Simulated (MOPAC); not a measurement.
# C3H5Se (SMILES [CH2]C(C)=[Se]): a first try and a second

Wanted: the energy of C3H5Se, PM6-ORG (COSMO ethanol).

The calculation is run with MOPAC 23.2.5.

6 further runs of the same task are left out: 1 that didn't finish, 5 set aside as unsound or not needed.

### Step 1. Starting point

C3H5Se has 9 atoms, charge 0, and is taken as a doublet. SMILES: `[CH2]C(C)=[Se]`. The shape comes from GFN2-xTB, which is rough for such elements, and wasn't checked as a minimum.

Bond lengths: C1–C2 1.332 Å, C2–C3 1.492 Å, C2–Se4 1.902 Å, C1–H5 1.076 Å, C1–H6 1.078 Å, C3–H7 1.091 Å, C3–H8 1.090 Å, C3–H9 1.088 Å. Some angles: C1–C2–C3 124.2°, C1–C2–Se4 120.0°, C3–C2–Se4 115.8°, C2–C1–H5 121.9°, C2–C1–H6 121.3°, C2–C3–H7 110.1°, C2–C3–H8 110.1°, C2–C3–H9 110.8°, H5–C1–H6 116.8°, H7–C3–H8 107.7°.

### Step 2. First attempt

The input, input.mop:

```
PM6-ORG PL BONDS EPS=24.9 1SCF ITRY=97 DISP PULAY DAMP=0.5 DOUBLET THREADS=1 AUX(PRECISION=6)
PM6-ORG energy
[CH2]C(C)=[Se]
C     -0.385090 +1     1.282570 +1    -0.392340 +1
C     -0.192220 +1    -0.034600 +1    -0.426800 +1
C      0.441690 +1    -0.818000 +1     0.673560 +1
Se    -0.736680 +1    -1.037130 +1    -1.948730 +1
H     -0.845990 +1     1.811580 +1    -1.208740 +1
H     -0.085800 +1     1.870250 +1     0.460730 +1
H     -0.243610 +1    -1.589250 +1     1.027320 +1
H      1.340340 +1    -1.315460 +1     0.309020 +1
Xq     0.707350 +1    -0.169970 +1     1.505970 +1
```

Command:

```
$ mopac input.mop
```

input.out:

```text
MOPAC v23.2.5
PM6-ORG CALCULATION RESULTS

 *  PM6-ORG    - The PM6-ORG Hamiltonian to be used
 *  DOUBLET    - SPIN STATE DEFINED AS A DOUBLET
 *  EPS=24.9   - USE COSMO IMPLICIT SOLVATION MODEL
 *  PULAY      - PULAY'S METHOD TO BE USED IN SCF
 *  1SCF       - DO 1 SCF AND THEN STOP
 *  THREADS=1  - MULTI-THREADING NOT USED
 *  ITRY=      - DO A MAXIMUM OF    97 ITERATIONS FOR SCF
 *  DAMP=      - DAMP SCF OSCILLATIONS USING DAMP=  0.50
 *  AUX        - OUTPUT AUXILIARY INFORMATION
 *  DISP       - PRINT DISPERSION AND HYDROGEN BOND ENERGIES
 *  BONDS      - FINAL BOND-ORDER MATRIX TO BE PRINTED
 *  PL         - MONITOR CONVERGENCE IN DENSITY MATRIX
PM6-ORG PL BONDS EPS=24.9 1SCF ITRY=97 DISP PULAY DAMP=0.5 DOUBLET THREADS=1 AUX(PRECISION=6)
 PM6-ORG energy
 [CH2]C(C)=[Se]
   ATOM   CHEMICAL          X               Y               Z
  NUMBER   SYMBOL      (ANGSTROMS)     (ANGSTROMS)     (ANGSTROMS)

     1       C         -0.38509000  *   1.28257000  *  -0.39234000  *
     2       C         -0.19222000  *  -0.03460000  *  -0.42680000  *
     3       C          0.44169000  *  -0.81800000  *   0.67356000  *
     4      Se         -0.73668000  *  -1.03713000  *  -1.94873000  *
     5       H         -0.84599000  *   1.81158000  *  -1.20874000  *
     6       H         -0.08580000  *   1.87025000  *   0.46073000  *
     7       H         -0.24361000  *  -1.58925000  *   1.02732000  *
     8       H          1.34034000  *  -1.31546000  *   0.30902000  *
     9      XX          0.70735000  *  -0.16997000  *   1.50597000  *

          CARTESIAN COORDINATES

    NO.       ATOM           X           Y           Z

     1         C         -0.3851      1.2826     -0.3923
     2         C         -0.1922     -0.0346     -0.4268
     3         C          0.4417     -0.8180      0.6736
     4        Se         -0.7367     -1.0371     -1.9487
     5         H         -0.8460      1.8116     -1.2087
     6         H         -0.0858      1.8702      0.4607
     7         H         -0.2436     -1.5892      1.0273
     8         H          1.3403     -1.3155      0.3090

           Empirical Formula: C3 H4 Se  =     8 atoms

      MOLECULAR POINT GROUP   :   Cs

          DOUBLET SPECIFIED WITH EVEN NUMBER OF ELECTRONS, CORRECT FAULT

 *                                                                            *
 *     Error and normal termination messages reported in this calculation     *
 *                                                                            *
 * DOUBLET SPECIFIED WITH EVEN NUMBER OF ELECTRONS, CORRECT FAULT             *
 * JOB ENDED NORMALLY                                                         *
 *                                                                            *

 TOTAL JOB TIME:             0.01 SECONDS

 == MOPAC DONE ==
```

It took 0.02 s on 1 thread of Arm Neoverse N1, shared host.

### Step 3. What went wrong

The input was rejected.

What is wrong: the input names an element that the program doesn't know.

### Step 4. Try two

The input, input.mop:

```
PULAY BONDS EPS=24.9 DAMP=0.5 ITRY=400 DOUBLET 1SCF DISP PL UHF PM6-ORG AUX(PRECISION=6) T=10M THREADS=1
C3H5Se, PM6-ORG
[CH2]C(C)=[Se]
C     0.000000  0    0.000000  0    0.000000  0   0   0   0
C     1.331662  1    0.000000  0    0.000000  0   1   0   0
C     1.492096  1  124.178170  1    0.000000  0   2   1   0
Se    1.902045  1  120.039140  1 -179.950760  1   2   1   3
H     1.076471  1  121.902030  1  179.935670  1   1   2   3
H     1.078272  1  116.808520  1 -179.917680  1   1   5   2
H     1.090692  1  110.091170  1  121.595010  1   3   2   1
H     1.089921  1  107.685520  1 -120.018210  1   3   7   2
H     1.087853  1  109.054320  1  118.208020  1   3   8   7
```

Command:

```
$ mopac input.mop
```

input.out:

```text
MOPAC v23.2.5
PM6-ORG CALCULATION RESULTS
[...]
           Empirical Formula: C3 H5 Se  =     9 atoms
      MOLECULAR POINT GROUP   :   Cs
[...]
     SCF FIELD WAS ACHIEVED
[...]
                              SUM =         28.58368 KCAL/MOL = FINAL HEAT OF FORMATION
          VAN DER WAALS AREA      =        117.16 SQUARE ANGSTROMS
          TOTAL ENERGY            =       -592.34763 EV
          ELECTRONIC ENERGY       =       -643.92126 EV
          CORE-CORE REPULSION     =         51.57363 EV
          DIELECTRIC ENERGY       =         -0.10667 EV
          COSMO AREA              =        117.16 SQUARE ANGSTROMS
          COSMO VOLUME            =        105.34 CUBIC ANGSTROMS
          IONIZATION POTENTIAL    =          8.254002 EV
          ALPHA SOMO LUMO (EV)    =         -8.592  0.612
          BETA  SOMO LUMO (EV)    =         -8.254 -2.197
[...]
                             CARTESIAN COORDINATES
   1    C        0.000000000     0.000000000     0.000000000
   2    C        1.331662000     0.000000000     0.000000000
   3    C        2.169874106     1.234403069     0.000000000
   4   Se        2.283809530    -1.646568633    -0.001415062
   5    H       -0.568880922    -0.913872671    -0.001026070
   6    H       -0.560012411     0.921439506     0.002417267
   7    H        2.824321784     1.242889912     0.872487965
   8    H        2.801509076     1.257737585    -0.887930488
   9    H        1.545832442     2.125334032     0.015432765
           Empirical Formula: C3 H5 Se  =     9 atoms
      MOLECULAR POINT GROUP   :   Cs
[...]
              NET ATOMIC CHARGES AND DIPOLE CONTRIBUTIONS
  ATOM NO.   TYPE          CHARGE      No. of ELECS.   s-Pop       p-Pop
    1          C          -0.041665        4.0417     1.03923     3.00244
    2          C          -0.135460        4.1355     1.04622     3.08924
    3          C          -0.142257        4.1423     0.97434     3.16791
    4         Se          -0.033328        6.0333     1.96638     4.06695
    5          H           0.073240        0.9268     0.92676
    6          H           0.071765        0.9282     0.92824
    7          H           0.071082        0.9289     0.92892
    8          H           0.071356        0.9286     0.92864
    9          H           0.065267        0.9347     0.93473
 DIPOLE           X         Y         Z       TOTAL
 POINT-CHG.    -0.699     0.938    -0.001     1.170
 HYBRID        -0.562     0.961    -0.001     1.113
 SUM           -1.260     1.899    -0.002     2.279
[...]
                    (S**2)  =    0.846106
[...]
 * JOB ENDED NORMALLY *
[...]
```

It took 0.06 s on 1 thread of Arm Neoverse N1, shared host.

### Step 5. Results

Level: PM6-ORG (COSMO ethanol).

| quantity | value |
| --- | --- |
| total energy | -21.76837 Eh |
| dipole moment | 2.28 D |
| HOMO energy (over α and β) | -8.25 eV |
| LUMO energy (over α and β) | -2.20 eV |
| dispersion energy | -61.76 kJ/mol |
| heat of formation | 28.6 kcal/mol |
| ⟨S²⟩ | 0.846 |
